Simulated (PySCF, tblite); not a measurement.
# C5H7Se radical: geometry, infrared bands and EPR parameters

What infrared bands and EPR parameters should C5H7Se radical (`[CH2]CC(=C)C=[Se]`) show?

Programs: tblite 0.8.0 and PySCF 2.14.0, with density-fitted response routines of our own. Each step states its level of theory. These are calculated values for one molecule in the gas phase, unless marked as measured. Atoms are numbered from 0 throughout.

## Step 1: Starting geometry

13 atoms, charge 0, multiplicity 2; geometry from: force field or distance geometry start.

Bonds of the start (Å): C0–C1 1.49, C1–C2 1.48, C2–C3 1.33, C2–C4 1.49, C4–Se5 1.78, C0–H6 1.08, C0–H7 1.08, C1–H8 1.12, C1–H9 1.11, C3–H10 1.09, C3–H11 1.10, C4–H12 1.11.

## Step 2: Geometry optimisation with GFN2-xTB

The job: settings as JSON, then the geometry in Å.

```
{"job": {"kind": "relax", "xc": "GFN2-xTB", "basis": "xTB"}, "charge": 0, "multiplicity": 2}
C      1.555100    -1.067100    -0.194200
C      0.801500     0.199000    -0.436800
C     -0.565700     0.188600     0.138300
C     -1.053500    -0.870700     0.774700
C     -1.415100     1.396300    -0.028400
Se    -0.642500     2.728000    -0.918500
H      2.036400    -1.516600    -1.055300
H      1.974200    -1.258500     0.785700
H      0.790000     0.379700    -1.540100
H      1.386100     1.030900     0.012700
H     -2.058800    -0.899000     1.197100
H     -0.371200    -1.725300     0.864600
H     -2.440900     1.415100     0.382700
```

The run is started by

```
$ OMP_NUM_THREADS=1 python probes_run.py task.json out
```

This one command runs all jobs of the session in turn.

Standard output:

```text
step      E/eV     max force
  0    -470.62171    2.265
  1    -470.74814    0.940
  2    -470.79571    0.744
  3    -470.85562    1.000
  4    -470.90059    0.653
  5    -470.92345    0.315
  6    -470.93412    0.361
  7    -470.94083    0.198
  8    -470.94338    0.150
  9    -470.94594    0.135
 10    -470.94984    0.241
 11    -470.95471    0.300
 12    -470.95869    0.209
 13    -470.96083    0.090
 14    -470.96203    0.085
 15    -470.96332    0.132
 16    -470.96461    0.122
 17    -470.96545    0.067
 18    -470.96596    0.060
 19    -470.96640    0.073
 20    -470.96690    0.075
 21    -470.96736    0.056
 22    -470.96777    0.060
 23    -470.96824    0.091
 24    -470.96893    0.132
 25    -470.96981    0.125
 26    -470.97063    0.076
 27    -470.97127    0.068
 28    -470.97180    0.086
 29    -470.97234    0.103
 30    -470.97287    0.072
 31    -470.97328    0.060
 32    -470.97365    0.058
 33    -470.97420    0.109
 34    -470.97501    0.141
 35    -470.97586    0.118
 36    -470.97640    0.062
 37    -470.97666    0.047
 38    -470.97685    0.054
 39    -470.97707    0.052
 40    -470.97728    0.038
 41    -470.97744    0.033
 42    -470.97759    0.042
 43    -470.97777    0.049
 44    -470.97799    0.045
 45    -470.97821    0.040
 46    -470.97843    0.037
 47    -470.97869    0.046
 48    -470.97901    0.055
 49    -470.97933    0.048
 50    -470.97960    0.045
 51    -470.97983    0.045
 52    -470.98013    0.049
 53    -470.98059    0.057
 54    -470.98120    0.063
 55    -470.98177    0.065
 56    -470.98226    0.063
 57    -470.98270    0.057
 58    -470.98307    0.050
 59    -470.98343    0.065
 60    -470.98383    0.047
 61    -470.98429    0.055
 62    -470.98490    0.065
 63    -470.98592    0.082
 64    -470.98726    0.101
 65    -470.98728    0.132
 66    -470.98958    0.095
 67    -470.99054    0.093
 68    -470.99260    0.122
 69    -470.99322    0.059
 70    -470.99387    0.071
 71    -470.99459    0.056
 72    -470.99490    0.054
 73    -470.99527    0.036
 74    -470.99549    0.032
 75    -470.99564    0.033
 76    -470.99575    0.032
 77    -470.99584    0.031
 78    -470.99594    0.028
 79    -470.99615    0.035
 80    -470.99631    0.034
 81    -470.99642    0.024
 82    -470.99647    0.010
 83    -470.99648    0.012
 84    -470.99650    0.013
 85    -470.99652    0.013
 86    -470.99655    0.011
 87    -470.99657    0.011
 88    -470.99658    0.009
```

Along the way: (not every step is listed)

| step | energy from step 0 (eV) | largest force (eV/Å) |
| --- | --- | --- |
| 0 | 0.0000 | 2.2648 |
| 1 | -0.1264 | 0.9400 |
| 2 | -0.1740 | 0.7439 |
| 3 | -0.2339 | 1.0002 |
| 4 | -0.2789 | 0.6533 |
| 5 | -0.3017 | 0.3152 |
| 6 | -0.3124 | 0.3613 |
| 7 | -0.3191 | 0.1976 |
| 8 | -0.3217 | 0.1503 |
| 15 | -0.3416 | 0.1316 |
| 22 | -0.3461 | 0.0601 |
| 29 | -0.3506 | 0.1031 |
| 36 | -0.3547 | 0.0622 |
| 43 | -0.3561 | 0.0488 |
| 50 | -0.3579 | 0.0452 |
| 57 | -0.3610 | 0.0565 |
| 64 | -0.3655 | 0.1012 |
| 71 | -0.3729 | 0.0556 |
| 78 | -0.3742 | 0.0277 |
| 83 | -0.3748 | 0.0124 |
| 84 | -0.3748 | 0.0128 |
| 85 | -0.3748 | 0.0127 |
| 86 | -0.3748 | 0.0112 |
| 87 | -0.3749 | 0.0110 |
| 88 | -0.3749 | 0.0085 |

Distances of close pairs at the start and the end, largest changes first:

| bond | before (Å) | after (Å) | change (Å) |
| --- | --- | --- | --- |
| C2–C4 | 1.486 | 1.427 | -0.059 |
| C0–C1 | 1.493 | 1.454 | -0.040 |
| C1–C2 | 1.483 | 1.508 | +0.025 |
| C1–H8 | 1.118 | 1.096 | -0.022 |
| C3–H11 | 1.097 | 1.076 | -0.021 |
| C4–H12 | 1.105 | 1.085 | -0.020 |
| C2–C3 | 1.329 | 1.346 | +0.017 |
| C3–H10 | 1.091 | 1.076 | -0.014 |

The end geometry stands in the next job.

## Step 3: Infrared spectrum with GFN2-xTB

The job: settings as JSON, then the geometry in Å.

```
{"job": {"kind": "ir", "xc": "GFN2-xTB", "basis": "xTB"}, "charge": 0, "multiplicity": 2}
C      1.710836    -0.893891    -0.109713
C      0.756018     0.068509    -0.634126
C     -0.564738     0.145872     0.090254
C     -1.114723    -0.916903     0.706169
C     -1.239067     1.403137     0.084273
Se    -0.550607     2.954395    -0.448160
H      2.445381    -1.343538    -0.749179
H      1.752165    -1.100442     0.942590
H      0.573481    -0.103329    -1.700812
H      1.170467     1.099764    -0.586767
H     -2.053181    -0.840816     1.227818
H     -0.630607    -1.877767     0.707319
H     -2.259813     1.405495     0.452606
```

Standard output:

```text
mode    cm-1     km/mol
  1      56.9      0.52
  2      95.1      1.82
  3     154.1      0.70
  4     211.2      4.42
  5     283.5      0.51
  6     351.9      4.02
  7     442.5      5.61
  8     496.3     12.20
  9     565.7     29.75
 10     598.0      1.83
 11     750.5      1.22
 12     760.4      9.22
 13     814.7      3.96
 14     863.2     23.22
 15     894.0     19.42
 16     987.3     14.19
 17    1017.7      0.60
 18    1092.8     46.34
 19    1178.5     57.18
 20    1234.2     19.27
 21    1258.9     62.74
 22    1307.9     13.06
 23    1379.2      9.42
 24    1393.0     15.57
 25    1400.0      6.28
 26    1583.6     24.04
 27    2681.9     19.75
 28    2929.9     12.59
 29    2997.9     10.16
 30    3108.6      4.15
 31    3131.3      4.44
 32    3140.9     10.83
 33    3174.7     20.38
```

The strongest bands and the atoms that carry them (share of the mass-weighted mode):

| cm⁻¹ | km/mol | atoms |
| --- | --- | --- |
| 566 | 29.8 | H7 34 %, H6 25 %, C0 21 % |
| 863 | 23.2 | H11 40 %, H10 34 %, C3 24 % |
| 1093 | 46.3 | H9 63 %, H8 15 % |
| 1178 | 57.2 | C0 28 %, C1 27 %, H9 19 %, H8 12 % |
| 1259 | 62.7 | C2 26 %, H8 25 %, C4 23 % |
| 1584 | 24.0 | C2 49 %, C3 40 % |
| 2682 | 19.8 | H9 93 % |
| 3175 | 20.4 | H6 48 %, H7 41 %, C0 10 % |

## Step 4: EPR parameters: B3LYP/def2-TZVP-core+pcH-1

The job, as its differences from that of step 3:

```diff
@@ -1,2 +1,2 @@
-{"job": {"kind": "ir", "xc": "GFN2-xTB", "basis": "xTB"}, "charge": 0, "multiplicity": 2}
+{"job": {"kind": "epr", "basis": "pcH-1"}, "charge": 0, "multiplicity": 2}
 C      1.710836    -0.893891    -0.109713
```

Level: UKS B3LYP, def2-TZVP-core on Se, pcH-1 on C H, non-relativistic, mean-field spin-orbit, GIAO.

Standard output:

```text
UKS, coarse grid
  cycle   1  E = -2596.19893890  |g| = 1.45e+00
  cycle   2  E = -2596.20194912  |g| = 5.64e-01
  cycle   3  E = -2596.21055270  |g| = 3.59e-01
  cycle   4  E = -2596.24474034  |g| = 1.46e-01
  cycle   5  E = -2596.25970066  |g| = 3.83e-02
  cycle   6  E = -2596.26043611  |g| = 1.24e-02
  cycle   7  E = -2596.26049109  |g| = 7.67e-03
  cycle   8  E = -2596.26052580  |g| = 1.24e-03
  cycle   9  E = -2596.26052690  |g| = 8.17e-04
UKS, final grid
  cycle   1  E = -2596.26057268  |g| = 1.01e-03
  cycle   2  E = -2596.26057220  |g| = 1.54e-03
  cycle   3  E = -2596.26057333  |g| = 2.45e-04
  cycle   4  E = -2596.26057339  |g| = 1.07e-04
  cycle   5  E = -2596.26057347  |g| = 6.80e-05
  cycle   6  E = -2596.26057349  |g| = 3.48e-05
  cycle   7  E = -2596.26057349  |g| = 2.10e-05
E = -2596.26057349 Eh   <S^2> = 0.7539 (exact 0.7500)
g shifts (ppm)      1          2          3
  rmc          -139       -139       -139
  gc             15         31         16
  oz_so       -7828        260       3501
  total       -7952        152       3378
hyperfine (MHz)  atom isotope    a_iso     a_fc   dipolar eigenvalues
    0   13C      85.28      85.37    -80.13    -79.29    159.41
    1   13C     -32.95     -32.95     -3.25      0.13      3.12
    2   13C      16.99      16.90     -2.83     -2.08      4.91
    3   13C       1.64       1.82     -1.95     -0.50      2.45
    4   13C      -1.89      -1.75     -0.85     -0.10      0.94
    5  77Se       1.16       6.22    -16.54     -8.15     24.69
    6    1H     -62.83     -62.84    -38.71     -0.01     38.72
    7    1H     -61.78     -61.77    -38.67     -0.00     38.67
    8    1H      39.37      39.37     -4.91     -4.30      9.21
    9    1H     183.78     183.76     -6.77     -1.95      8.73
   10    1H      -1.14      -1.11     -1.78     -1.14      2.93
   11    1H      -0.86      -0.96     -5.55     -2.60      8.14
   12    1H       2.20       2.22     -0.96     -0.53      1.49
```

It took 2.6 min on 1 thread of Arm Neoverse V1, shared host; peak memory 1.1 GiB.

Principal g values 1.99437, 2.00247, 2.00570; g(iso) = 2.00085, against 2.00232 for a free electron.

Mean a(iso) over the nuclei that a row names, and the largest dipolar term of the row (other rows stand at the frozen geometry):

| nuclei | isotope | a(iso) (MHz) | a(iso) (G, at g = 2.0023) | largest dipolar term (MHz) |
| --- | --- | --- | --- | --- |
| H8, H9 | 1H | 111.6 | 39.8 | 9.2 |
| C0 | 13C | 85.3 | 30.4 | 159.4 |
| H6, H7 | 1H | -62.3 | -22.2 | 38.7 |
| C1 | 13C | -33.0 | -11.8 | -3.3 |
| C2 | 13C | 17.0 | 6.1 | 4.9 |
| H12 | 1H | 2.2 | 0.8 | 1.5 |
| C4 | 13C | -1.9 | -0.7 | 0.9 |
| C3 | 13C | 1.6 | 0.6 | 2.4 |
| Se5 | 77Se | 1.2 | 0.4 | 24.7 |
| H10 | 1H | -1.1 | -0.4 | 2.9 |
| H11 | 1H | -0.9 | -0.3 | 8.1 |

Mulliken spin populations:

C0 1.06; C1 -0.09; C2 0.01; C3 0.01; C4 0.00; Se5 0.02; H6 -0.05; H7 -0.05; H8 0.02; H9 0.06; H10 0.00; H11 0.01; H12 0.00

In first order the couplings over 0.8 MHz of 1H give 72 distinct lines over 125.6 G, if the averaged nuclei exchange fast; the same motion can average rows kept apart here too.

Orbitals, density, ELF and potential are computed afterwards from the orbital file.

ELF in a plane through or near 10 of the atoms.

Values, 10 rows by 14 columns:
```
0.00 0.00 0.00 0.00 0.00 0.00 0.00 0.00 0.00 0.00 0.00 0.00 0.00 0.00
0.00 0.00 0.00 0.00 0.00 0.00 0.01 0.01 0.01 0.01 0.00 0.00 0.00 0.00
0.00 0.00 0.00 0.00 0.00 0.36 0.97 0.40 0.75 0.99 0.21 0.00 0.00 0.00
0.00 0.00 0.00 0.09 0.19 0.09 0.97 0.45 0.72 0.97 0.02 0.00 0.00 0.00
0.00 0.00 0.07 0.37 0.71 0.56 0.04 0.81 0.74 0.09 0.97 0.95 0.01 0.00
0.00 0.02 0.90 1.00 0.61 0.89 0.38 0.85 0.88 0.33 0.98 0.76 0.00 0.00
0.00 0.00 0.30 0.76 0.36 0.40 0.94 0.39 0.19 0.81 0.44 0.25 0.07 0.00
0.00 0.00 0.00 0.01 0.01 0.19 0.84 0.11 0.86 0.45 0.53 0.91 0.54 0.01
0.00 0.00 0.00 0.00 0.00 0.00 0.01 0.39 0.85 0.74 0.73 0.69 0.15 0.00
0.00 0.00 0.00 0.00 0.00 0.00 0.00 0.02 0.08 0.06 0.03 0.02 0.00 0.00
```
The map spans 10.9 Å across and 9.7 Å up, centred on the molecule. Atoms in the plane (x, y in Å): C0 (-1.9, -0.1), C1 (-0.7, -0.7), C2 (0.6, 0.2), C3 (0.5, 1.5), C4 (1.8, -0.5), H6 (-2.9, -0.4), H9 (-0.4, -1.6), H10 (1.4, 2.1), H11 (-0.4, 2.0), H12 (2.7, 0.1).

On the surface of density 0.002 e/bohr³ the electrostatic potential runs from -0.92 V near Se5 to 1.17 V near H10.

The spin density lies nearest to C0 62 %; H6, H7 about 10 % each; H9 7 %.

## Step 5: Outcome

| quantity | value |
| --- | --- |
| strongest single infrared mode (GFN2-xTB) | 1259 cm⁻¹, 63 km/mol |
| zero-point energy (GFN2-xTB) | 60.5 kcal/mol |
| g(iso) (B3LYP) | 2.00085 |
| ⟨S²⟩ | 0.754 (exact 0.75) |
| largest a(iso) (averaged by class) | 1H on H8, H9, 111.6 MHz |
| potential on the surface of density 0.002 e/bohr³, 1st and 99th percentile | -0.92 V and 1.17 V |

What this shows: Over 88 steps the energy fell by 0.375 eV; of the close pairs, C2–C4 changed most, 1.486 to 1.427 Å. No mode is imaginary among the 33: a minimum at this level. The strongest single mode, at 1259 cm⁻¹, has its largest shares on C2, H8 and C4 (the list is cut at 3 atoms). GFN2-xTB is a fitted tight-binding method: band positions and strengths are rough. Its intensities can rank the bands wrongly. Most of the unpaired spin sits on C0 (1.06 e). The isotropic g lies 1.5 ppt below the free-electron value. The hyperfine terms hold no scalar relativity, which the heavier nuclei need. The conformer search (at its own cheap level) found a structure 40.7 kcal/mol lower, too far down for a turn about a bond: it may have other bonds, so these spectra needn't be the molecule's.
